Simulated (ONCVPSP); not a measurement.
**Pseudopotential generation for antimony: ONCV, LDA (Perdew-Wang 92)**

Do these settings give a usable potential? It is generated, then checked for transferability, scattering, ghosts and hardness.

The numbers are computed with ONCVPSP 4.0.1 (LDA (Perdew-Wang 92), scalar-relativistic, spin-unpolarised reference atom).

**1. Settings**

The settings as typed:

| Property | Result |
| --- | --- |
| element | antimony (Sb, Z = 51) |
| type | optimised norm-conserving Vanderbilt (ONCV) |
| frozen core | [Kr] |
| valence charge | 15 |
| reference configuration | 4d10 5s2 5p3 |
| partial waves | 5s: rc 1.90 bohr, ncon 4, nbas 9, qcut 2.8 1/bohr, 3 projectors, debl 2.7 Ha; 5p: rc 2.00 bohr, ncon 4, nbas 8, qcut 4.6 1/bohr, 2 projectors, debl 0.3 Ha; 4d: rc 1.20 bohr, ncon 3, nbas 7, qcut 10.4 1/bohr, 2 projectors, debl 2 Ha |
| local potential | polynomial inside 0.95 bohr (lpopt 3, dvloc0 1 Ha) |
| core correction | not asked for |

The outer shells as boxes (Hund's rule for the drawing; the calculation is spin-unpolarised):

```
[Kr] core
4d [↑↓][↑↓][↑↓][↑↓][↑↓]
5s [↑↓]
5p [↑ ][↑ ][↑ ]
```

The nodes and maxima of the atom's own shells, from an earlier all-electron run, set the scale for the radii.

All-electron outer shells of the reference configuration (LDA (PZ), scalar-relativistic, ld1.x):

| shell | level (eV) | outermost node (bohr) | outermost maximum (bohr) |
| --- | --- | --- | --- |
| 4s | -148.49 | 0.39 | 0.73 |
| 4p | -101.60 | 0.39 | 0.76 |
| 4d | -33.55 | 0.38 | 0.84 |
| 5s | -13.09 | 0.95 | 1.88 |
| 5p | -5.00 | 1.04 | 2.32 |

**2. Generating the potential**

Sb.dat reads:

```
# ATOM AND REFERENCE CONFIGURATION
# atsym  z   nc   nv     iexc    psfile
  Sb 51.00    8    3  -001012      upf
#
#   n    l    f
    1    0    2.00
    2    0    2.00
    2    1    6.00
    3    0    2.00
    3    1    6.00
    3    2   10.00
    4    0    2.00
    4    1    6.00
    4    2   10.00
    5    0    2.00
    5    1    3.00
#
# PSEUDOPOTENTIAL AND OPTIMIZATION
# lmax
    2
#
#   l,   rc,      ep,       ncon, nbas, qcut
    0    1.90    0.00    4    9    2.80
    1    2.00    0.00    4    8    4.60
    2    1.20    0.00    3    7   10.40
#
# LOCAL POTENTIAL
# lloc, lpopt,  rc(5),   dvloc0
    4    3    0.95    1.00
#
# VANDERBILT-KLEINMAN-BYLANDER PROJECTORs
# l, nproj, debl
    0    3    2.70
    1    2    0.30
    2    2    2.00
#
# MODEL CORE CHARGE
# icmod, fcfact, rcfact
    0    0.00    0.00
#
# LOG DERIVATIVE ANALYSIS
# epsh1, epsh2, depsh
   -3.00    5.00    0.02
#
# OUTPUT GRID
# rlmax, drl
    6.00    0.01
#
# TEST CONFIGURATIONS
# ncnf
    4
# nvcnf
#   n    l    f
    3
    4    2   10.00
    5    0    2.00
    5    1    2.00
#
    3
    4    2   10.00
    5    0    2.00
    5    1    1.00
#
    3
    4    2   10.00
    5    0    2.00
    5    1    0.00
#
    3
    4    2   10.00
    5    0    1.00
    5    1    3.00
#
```

On the command line:

```
oncvpsp.x < Sb.dat > Sb.out
```

Output in Sb.out (without the consistency checks and plot data):

```text
ONCVPSP  (Optimized Norm-Conservinng Vanderbilt PSeudopotential)
scalar-relativistic version 4.0.1

#   n    l    f        energy (Ha)
    1    0    2.00    -1.1124318E+03
    2    0    2.00    -1.6931371E+02
    2    1    6.00    -1.5209100E+02
    3    0    2.00    -3.3174951E+01
    3    1    6.00    -2.7560328E+01
    3    2   10.00    -1.8966996E+01
    4    0    2.00    -5.4571086E+00
    4    1    6.00    -3.7339552E+00
    4    2   10.00    -1.2332450E+00
    5    0    2.00    -4.8087633E-01
    5    1    3.00    -1.8347678E-01

Reference configufation results
  iterations    25
  all-electron total energy (Ha)   -6.47596762D+03

Begin loop to  construct optimized pseudo wave functions
and semi-local pseudopoentials for all angular momenta

   Wellstate for l =  0  n =  7
     eigenvalue =   2.2191
     asymptotic potential =   2.7191
     half-point radius =  3.7908

   Wellstate for l =  0  n =  8
     eigenvalue =   4.9191
     asymptotic potential =   5.4191
     half-point radius =  3.5231

Calculating optimized projector #   1

 for l=   0

    Fraction of norm inside rc  0.379646
    Optimizing pswf for qcut=   2.81 a_B^-1,  ecut=   3.94 Ha
    Residual kinetic energy error=  1.55D-02 Ha

    Energy error per electron        Cutoff
         Ha          eV             Ha
         0.01000     0.27211        4.50
         0.00100     0.02721       36.00
         0.00010     0.00272       63.31
         0.00001     0.00027       74.93

Calculating optimized projector #   2

 for l=   0

    Fraction of norm inside rc  0.106056
    Optimizing pswf for qcut=   2.81 a_B^-1,  ecut=   3.94 Ha
    Residual kinetic energy error=  1.64D-01 Ha

    Energy error per electron        Cutoff
         Ha          eV             Ha
         0.01000     0.27211       10.56
         0.00100     0.02721       26.45
         0.00010     0.00272       60.72
         0.00001     0.00027       71.05

Calculating optimized projector #   3

 for l=   0

    Fraction of norm inside rc  0.089287
    Optimizing pswf for qcut=   2.81 a_B^-1,  ecut=   3.94 Ha
    Residual kinetic energy error=  3.97D-01 Ha

    Energy error per electron        Cutoff
         Ha          eV             Ha
         0.01000     0.27211       29.54
         0.00100     0.02721       99.03
         0.00010     0.00272      111.36
         0.00001     0.00027      138.64

   Wellstate for l =  1  n =  6
     eigenvalue =   0.1165
     asymptotic potential =   0.6165
     half-point radius = 11.6283

Calculating optimized projector #   1

 for l=   1

    Fraction of norm inside rc  0.210000
    Optimizing pswf for qcut=   4.60 a_B^-1,  ecut=  10.58 Ha
    Residual kinetic energy error=  1.84D-05 Ha

    Energy error per electron        Cutoff
         Ha          eV             Ha
         0.01000     0.27211        2.53
         0.00100     0.02721        6.59
         0.00010     0.00272        8.73
         0.00001     0.00027       28.69

Calculating optimized projector #   2

 for l=   1

    Fraction of norm inside rc  0.061939
    Optimizing pswf for qcut=   4.60 a_B^-1,  ecut=  10.58 Ha
    Residual kinetic energy error=  9.04D-05 Ha

    Energy error per electron        Cutoff
         Ha          eV             Ha
         0.01000     0.27211        1.45
         0.00100     0.02721        5.32
         0.00010     0.00272        9.42
         0.00001     0.00027       51.56

   Wellstate for l =  2  n =  5
     eigenvalue =   0.7668
     asymptotic potential =   1.2668
     half-point radius =  2.9341

Calculating optimized projector #   1

 for l=   2

    Fraction of norm inside rc  0.710102
    Optimizing pswf for qcut=  10.40 a_B^-1,  ecut=  54.05 Ha
    Residual kinetic energy error=  2.25D-05 Ha

    Energy error per electron        Cutoff
         Ha          eV             Ha
         0.01000     0.27211       35.82
         0.00100     0.02721       43.61
         0.00010     0.00272       49.92
         0.00001     0.00027       71.14

Calculating optimized projector #   2

 for l=   2

    Fraction of norm inside rc  0.083513
    Optimizing pswf for qcut=  10.40 a_B^-1,  ecut=  54.05 Ha
    Residual kinetic energy error=  1.10D-05 Ha

    Energy error per electron        Cutoff
         Ha          eV             Ha
         0.01000     0.27211       31.35
         0.00100     0.02721       40.70
         0.00010     0.00272       48.16
         0.00001     0.00027       54.40

Construct Vanderbilt / Kleinmman-Bylander projectors

B matrix Hermiticity error, ll=   0
   1   2   -2.0836E-04
   1   3    3.6154E-04
   2   3    1.7166E-04

  Orthonormal projector coefficients  3.2750E+01  9.1900E+00  1.6766E+00

B matrix Hermiticity error, ll=   1
   1   2    8.3989E-06

  Orthonormal projector coefficients  9.1787E+00  2.2627E+00

B matrix Hermiticity error, ll=   2
   1   2    3.4592E-04

  Orthonormal projector coefficients -5.0046E+00  4.7759E-01

Pseudoatom total energy  -80.435385

Diagnostic tests using Vanderbilt-Kleinman-Bylander pseudopotentials
  1 or more projectors used as specified by nproj input data

   l    rcore       rmatch      e in        delta e   norm test  slope test

   0   1.9093633   1.9673357  -0.4808763  -0.0000024   1.0000491   1.0000872
   0   1.9093633   1.9673357   2.2191237   0.0000032   1.0003169   1.0003169
   0   1.9093633   1.9673357   4.9191237   0.0001465   1.0003224   1.0003224

   1   2.0029607   2.0637749  -0.1834768   0.0000011   1.0000336   1.0000211
   1   2.0029607   2.0637749   0.1165232   0.0000045   1.0001046   1.0001046

   2   1.2046033   1.2411777  -1.2332450  -0.0002034   1.0002741   1.0001672
   2   1.2046033   1.2411777   0.7667550  -0.0001905   1.0002574   1.0002574

 Testing for bound ghosts
   n   l    E NL Schr. Eq   E Basis Diag.   E Cutoff

   1   0       -0.480879       -0.478491    122.27

       1                       -0.724751     74.85  WARNING - GHOST(-)
   2   1       -0.183476       -0.171060     74.85

   3   2       -1.233448       -1.232358    178.07

 Testing for highly-localized positive-energy ghosts
       l    <radius>/rc     E Basis Diag.   E Cutoff

       0        0.657778        1.240731    122.27  WARNING - GHOST(+)

       0        0.969280       10.513800    122.27  WARNING - GHOST(+)

       0        0.704106      104.449443    122.27  WARNING - GHOST(+)

Test configuration 0

   n   l     f        eae           eps        diff
   1   0  2.0000-1112.43179890
   2   0  2.0000 -169.31370645
   2   1  6.0000 -152.09100137
   3   0  2.0000  -33.17495119
   3   1  6.0000  -27.56032824
   3   2 10.0000  -18.96699558
   4   0  2.0000   -5.45710855
   4   1  6.0000   -3.73395521
   4   2 10.0000   -1.23324501   -1.23344841   -2.03D-04
   5   0  2.0000   -0.48087633   -0.48087871   -2.38D-06
   5   1  3.0000   -0.18347678   -0.18347571    1.07D-06

    Total energies and differences
      AE_ref= -6.47596762D+03  AE_tst= -6.47596762D+03  dif=  0.00D+00
      PS_ref= -8.04353851D+01  PS_tst= -8.04353851D+01  dif= -1.42D-14
      PSP excitation error=  1.42D-14

Test configuration 1

   n   l     f        eae           eps        diff
   1   0  2.0000-1112.75006273
   2   0  2.0000 -169.63032080
   2   1  6.0000 -152.40782430
   3   0  2.0000  -33.49107199
   3   1  6.0000  -27.87646736
   3   2 10.0000  -19.28309471
   4   0  2.0000   -5.77227502
   4   1  6.0000   -4.04897430
   4   2 10.0000   -1.54711822   -1.54540452    1.71D-03
   5   0  2.0000   -0.77002184   -0.76990914    1.13D-04
   5   1  2.0000   -0.44936726   -0.44934935    1.79D-05

    Total energies and differences
      AE_ref= -6.47596762D+03  AE_tst= -6.47565470D+03  dif=  3.13D-01
      PS_ref= -8.04353851D+01  PS_tst= -8.01223999D+01  dif=  3.13D-01
      PSP excitation error= -7.46D-05

Test configuration 2

   n   l     f        eae           eps        diff
   1   0  2.0000-1113.12290491
   2   0  2.0000 -169.99993192
   2   1  6.0000 -152.77782664
   3   0  2.0000  -33.85961263
   3   1  6.0000  -28.24504062
   3   2 10.0000  -19.65160944
   4   0  2.0000   -6.13853190
   4   1  6.0000   -4.41485119
   4   2 10.0000   -1.91065275   -1.90570557    4.95D-03
   5   0  2.0000   -1.09574510   -1.09533121    4.14D-04
   5   1  1.0000   -0.74994719   -0.74977791    1.69D-04

    Total energies and differences
      AE_ref= -6.47596762D+03  AE_tst= -6.47505763D+03  dif=  9.10D-01
      PS_ref= -8.04353851D+01  PS_tst= -7.95252463D+01  dif=  9.10D-01
      PSP excitation error= -1.49D-04

Test configuration 3

   n   l     f        eae           eps        diff
   1   0  2.0000-1113.54072739
   2   0  2.0000 -170.41273884
   2   1  6.0000 -153.19123021
   3   0  2.0000  -34.27065028
   3   1  6.0000  -28.65612703
   3   2 10.0000  -20.06262351
   4   0  2.0000   -6.54566880
   4   1  6.0000   -4.82131458
   4   2 10.0000   -2.31340346   -2.30374961    9.65D-03
   5   0  2.0000   -1.44775039   -1.44668716    1.06D-03

    Total energies and differences
      AE_ref= -6.47596762D+03  AE_tst= -6.47414698D+03  dif=  1.82D+00
      PS_ref= -8.04353851D+01  PS_tst= -7.86147314D+01  dif=  1.82D+00
      PSP excitation error= -2.19D-05

Test configuration 4

   n   l     f        eae           eps        diff
   1   0  2.0000-1112.80459437
   2   0  2.0000 -169.68405682
   2   1  6.0000 -152.46136634
   3   0  2.0000  -33.54556599
   3   1  6.0000  -27.93091230
   3   2 10.0000  -19.33745689
   4   0  2.0000   -5.82617708
   4   1  6.0000   -4.10251012
   4   2 10.0000   -1.59850626   -1.59916124   -6.55D-04
   5   0  1.0000   -0.80056164   -0.80059979   -3.82D-05
   5   1  3.0000   -0.47290547   -0.47278008    1.25D-04

    Total energies and differences
      AE_ref= -6.47596762D+03  AE_tst= -6.47533054D+03  dif=  6.37D-01
      PS_ref= -8.04353851D+01  PS_tst= -7.97981906D+01  dif=  6.37D-01
      PSP excitation error= -1.21D-04
```

Run time: 5 s. Hardware: 1 thread, shared host.

Partial waves on a coarse radial grid (AE all-electron, PS pseudo):

```tsv
r (bohr)	4d AE	4d PS
0.100	-0.3270	0.0096
0.200	-0.5714	0.0707
0.300	-0.3302	0.2101
0.400	0.1104	0.4177
0.500	0.5236	0.6527
0.600	0.8210	0.8641
0.700	0.9932	1.0114
0.800	1.0640	1.0792
0.900	1.0633	1.0756
1.000	1.0173	1.0234
1.100	0.9457	0.9467
1.200	0.8616	0.8614
1.300	0.7739	0.7737
1.400	0.6878	0.6876
1.500	0.6065	0.6063
1.600	0.5316	0.5315
1.700	0.4638	0.4637
1.800	0.4032	0.4030
1.900	0.3495	0.3493
2.000	0.3022	0.3021
2.100	0.2608	0.2607
2.200	0.2248	0.2247
2.300	0.1935	0.1934
2.400	0.1664	0.1663
2.500	0.1429	0.1428
2.600	0.1227	0.1226
```

**3. The configuration tests of the same run**

The tests as a table, with energies relative to 4d10 5s2 5p3.

```csv
valence configuration,charge,ΔE all-electron (eV),error AE − PS (meV)
4d10 5s2 5p2,+1,8.515,-2.0
4d10 5s2 5p1,+2,24.762,-4.1
4d10 5s2 5p0,+3,49.542,-0.6
4d10 5s1 5p3,+1,17.336,-3.3
```

**4. Does it scatter like the atom?**

Taken from the files of the generation run. The phase is arctan(r·R′/R) of the radial function R, unwrapped, with energies in Ha. A pole is an energy at which the radial function vanishes at the test radius. The pseudo phase is shifted by a multiple of π to meet the all-electron one at the reference energy. Levels narrower than the energy grid can be missing from the poles. Where the grid stepped over a known ghost or core level, its pole and its step of π were put in at the level's energy. The last column is the largest difference on the grid between −0.5 and +0.5 Ha.

```tsv
channel	radius (bohr)	reference (Ha)	poles AE	poles PS	window around the reference with phases within 0.05 rad (Ha)	largest difference near zero (rad)
s	1.93	-0.48	1.82	1.82	below 1.2	0.000
p	2.03	-0.18	2.33	-0.72, 2.33	-0.7 to 4.0	0.000
d	1.22	-1.23	0.94	0.94	the whole range	0.000
```

Phases (rad) along the scan:

```tsv
E (Ha)	s AE	s PS	d AE	d PS
-2.98	1.218	1.214	0.344	0.344
-2.54	1.151	1.148	-0.102	-0.102
-2.10	1.044	1.041	-0.584	-0.584
-1.66	0.844	0.841	-0.938	-0.938
-1.22	0.405	0.403	-1.160	-1.160
-0.78	-0.395	-0.395	-1.302	-1.302
-0.34	-0.982	-0.982	-1.400	-1.400
0.10	-1.248	-1.248	-1.472	-1.472
0.54	-1.385	-1.385	-1.528	-1.528
0.98	-1.468	-1.469	-1.575	-1.575
1.42	-1.528	-1.527	-1.616	-1.616
1.86	-1.575	-1.575	-1.654	-1.654
2.30	-1.617	-1.617	-1.691	-1.691
2.74	-1.658	-1.658	-1.728	-1.728
3.18	-1.704	-1.704	-1.768	-1.768
3.62	-1.762	-1.762	-1.812	-1.812
4.06	-1.845	-1.845	-1.863	-1.863
4.50	-1.990	-1.990	-1.925	-1.925
4.94	-2.318	-2.317	-2.005	-2.006
```

**5. Convergence and ghost test**

From the same output: the cutoffs (Ha) at which the residual kinetic energy of the hardest occupied pseudo-wave falls to 1 and 0.1 mHa per electron are 44 Ha and 63 Ha.

The program's own ghost test: GHOST(-) flagged for p at -19.7 eV; GHOST(+) flagged for s at 33.8 eV, s at 286.1 eV, s at 2842.2 eV.

Cutoff (Ha) at which the first wave of each channel reaches a given error (Ha per electron):

```tsv
error	s	p	d
1.0e-02	4.5	2.5	35.8
3.2e-03	11.7	5.2	40.0
1.0e-03	36.0	6.6	43.6
3.2e-04	57.5	7.7	47.0
1.0e-04	63.3	8.7	49.9
3.2e-05	67.9	9.8	53.3
1.0e-05	74.9	28.7	71.1
```

**6. Summary of results**

| quantity | value |
| --- | --- |
| cutoffs for 1 and 0.1 mHa per electron, occupied waves | 44 Ha and 63 Ha |
| bound ghosts | p at -19.72 eV |
| GHOST(+) flags | s at 34 eV, s at 286 eV (1 near or above the test basis's cutoff) |
| largest test error (AE − PS) | -4.1 meV, for 4d10 5s2 5p1 |
| largest phase difference near zero energy, channels read | 0.000 rad |

**Reading.** It has a bound ghost (p), a state that the atom doesn't have, and that rules the file out. The worst unpolarised test, 4d10 5s2 5p1, is off by 4.1 meV on 24.8 eV; by total energies transferability rates as very good. Atomic tests can pass in spite of a ghost, since they solve only for the levels asked. By its cutoff, 44 Ha for the looser tolerance, it is hard. At the looser tolerance the 4d wave is the slowest; 5s needs 36 Ha. Near zero energy the phases of the channels with partial waves agree within 0.001 rad. The pseudo curves have a pole with no partner nearby in the atom's: p at -0.72 Ha. The program also flags highly localised states, GHOST(+) (s). These are tests on the free atom; a crystal test is still owed.
